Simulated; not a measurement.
# WCl2: a trial structure relaxed, part 3 of 3

Aim: relax WCl2 from this start, tetragonal zirconia type (P4_2/nmc, No. 137), and see where it ends.

DFT PBE, scalar-relativistic, plane waves, PAW.

**4. Full relaxation**

Contents of input.yaml:

```yaml
crystal:
  lattice:
    - [0.0, 2.9627950106, 2.9627950106]
    - [2.9627950106, 0.0, 2.9627950106]
    - [2.9627950106, 2.9627950106, 0.0]
  atoms:
    - { symbol: W, position: [0.0, 0.0, 0.0] }
    - { symbol: Cl, position: [0.75, 0.75, 0.75] }
    - { symbol: Cl, position: [0.25, 0.25, 0.25] }
basis:
  ecutwfc: 420
kpoints:
  mp_grid: { grid: [8, 8, 8] }
hamiltonian:
  xc: pbe
scf:
  occupations: { method: gaussian, width: 0.02 }
output:
  forces: true
  stress: true
  eigenvalues: true
relax:
  adjacent_minimum: "off"
  f_tol: 0.01
  max_steps: 80
  cell: { stress_tol: 0.05 }
```

Launch:

```console
> dft run input.yaml --threads 1 --pin off --max-ram 2560MiB --backend cpu --events-out ev --progress --plain --runs-dir out
```

The program printed, cut to the lines that bear on the results:

```text
Warning: RAYON_NUM_THREADS=1 ignored (pool sized by the plan → 1); use --threads N
[...]
Pseudopotentials: kind: paw
Pseudopotential: W, paw, valence charge 14, recommended cutoff 420 eV (normal), W.paw
Pseudopotential: Cl, paw, valence charge 7, recommended cutoff 420 eV (normal), Cl.paw
Functional definition: PBE
[...]
Crystal: 3 atoms, lattice volume = 52.016 Å³
[...]
  cell:  # Å, volume = 52.0954 Å³
    - [2.6432242420645874e-34, 2.9643058028380604, 2.9643058028380604]
    - [2.9643058028380604, 1.082766556990313e-34, 2.9643058028380604]
    - [2.9643058028380604, 2.9643058028380604, -4.7769112808396165e-35]
  atoms:
    - { symbol: W, position: [-4.7398618964798633e-35, 4.64957881273739e-35, 4.0175972265400744e-35] }
    - { symbol: Cl, position: [0.7499999999999998, 0.7499999999999998, 0.7499999999999998] }
    - { symbol: Cl, position: [0.25, 0.25, 0.25] }
```

Run time: 5.6 s. Hardware: 1 thread of Arm Neoverse V1, shared host; peak memory 0.32 GiB.

Relaxation path:

```
step  E - E(step 1) (eV/cell)  largest force component (eV/Å)  pressure (GPa)  volume (Å³)
   1                   0.0000                          0.0000            0.15        52.02
   2                   0.0000                          0.0000           -0.02        52.10
   3                   0.0000                          0.0000           -0.02        52.10
```

Step 1 is the start. Step 3 repeats the geometry before it on a plane-wave basis chosen anew for that cell, so its energy need not be comparable with the rows above.

Lengths and angles in the start's conventional setting:

|  | before | after | change |
| --- | --- | --- | --- |
| a (Å) | 5.926 | 5.929 | +0.1 % |
| b (Å) | 5.926 | 5.929 | +0.1 % |
| c (Å) | 5.926 | 5.929 | +0.1 % |
| volume (Å³/atom) | 17.34 | 17.37 | +0.2 % |
| shortest distance (Å) | 2.566 | 2.567 | +0.1 % |
| space group (0.01 Å) | Fm-3m | Fm-3m | same |

The run keeps the 48 symmetry operations of the start, so it could not have lowered the symmetry.

**5. Variant: dispersion d3bjatm**

Contents of input.yaml:

```yaml
crystal:
  lattice:
    - [0.0, 2.9643058028, 2.9643058028]
    - [2.9643058028, 0.0, 2.9643058028]
    - [2.9643058028, 2.9643058028, 0.0]
  atoms:
    - { symbol: W, position: [0.0, 0.0, 0.0] }
    - { symbol: Cl, position: [0.75, 0.75, 0.75] }
    - { symbol: Cl, position: [0.25, 0.25, 0.25] }
basis:
  ecutwfc: 420
kpoints:
  mp_grid: { grid: [8, 8, 8] }
hamiltonian:
  xc: pbe
  dispersion: d3bjatm
scf:
  occupations: { method: gaussian, width: 0.02 }
output:
  forces: true
  eigenvalues: true
  stress: true
```

Launch:

```console
> dft run input.yaml --threads 1 --pin off --max-ram 2560MiB --backend cpu --events-out ev --progress --plain --runs-dir out
```

The program printed, cut to the lines that bear on the results:

```text
Warning: RAYON_NUM_THREADS=1 ignored (pool sized by the plan → 1); use --threads N
[...]
Pseudopotentials: kind: paw
Pseudopotential: W, paw, valence charge 14, recommended cutoff 420 eV (normal), W.paw
Pseudopotential: Cl, paw, valence charge 7, recommended cutoff 420 eV (normal), Cl.paw
Functional definition: PBE
[...]
Crystal: 3 atoms, lattice volume = 52.095 Å³
[...]
  atom   3  Cl    -0.00000000    -0.00000000    -0.00000000
[...]
--- Stress (GPa, compression-positive) ---
       -3.174349       0.000000       0.000000
        0.000000      -3.174349      -0.000000
        0.000000       0.000000      -3.174349
  P = ⅓ Tr σ = -3.1743 GPa (-31.743 kbar)
--- Band table (eV; the first three rows and the last of 29) ---
  k-point 0: bands = ["-61.2263", "-25.5076", "-25.5076", "-25.5076", "-6.4219", "-3.5452", "4.7709", "4.7709", "4.7709", "8.7129", "8.7129", "8.7129", "11.7918", "11.7918", "15.1111", "16.3937", "16.3937", "16.3937"]
[...]
```

It took 2.1 s on 1 thread of Arm Neoverse V1, shared host; peak memory 0.31 GiB.

```csv
run,ending,energy change,pressure (GPa),gap (eV),force (eV/Å),cycles,time
step 4,converged,0,0.0,0.68,0.00,-,5.6 s
variant,converged,-347.3 meV/atom (offset of the dispersion model),-3.2,0.68,0.00,7,2.1 s
```

Changing the dispersion term moves the energy by -347.3 meV/atom, and the pressure goes from 0.0 to -3.2 GPa. The dispersion term adds attraction between atoms and pulls the pressure down.

**6. Results**

This closing draws on all 3 parts. Changes of volume or cell count from the first structure of part 1.

Formation energies count from the elements, computed with the same settings in runs not shown here.

```
                          quantity                                                                      value
               cell (conventional)  a = 5.929 Å, b = 5.929 Å, c = 5.929 Å, α = 90.00°, β = 90.00°, γ = 90.00°
                       space group                                                            Fm-3m (No. 225)
                            volume                                                              17.37 Å³/atom
                   gap on the mesh                                                                    0.68 eV
formation energy from the elements                                                             +0.407 eV/atom
```

In words: The structure ended in another space group than at the start: P4_2/nmc to Fm-3m. The formation energy of +0.41 eV/atom is positive, so the elements lie lower than this structure; another structure of the compound can lie lower. Spin-orbit coupling is left out, which matters for the bands of W.

These are semilocal Kohn-Sham gaps, which aren't the measured quantity. Such gaps usually fall short of the measured ones.
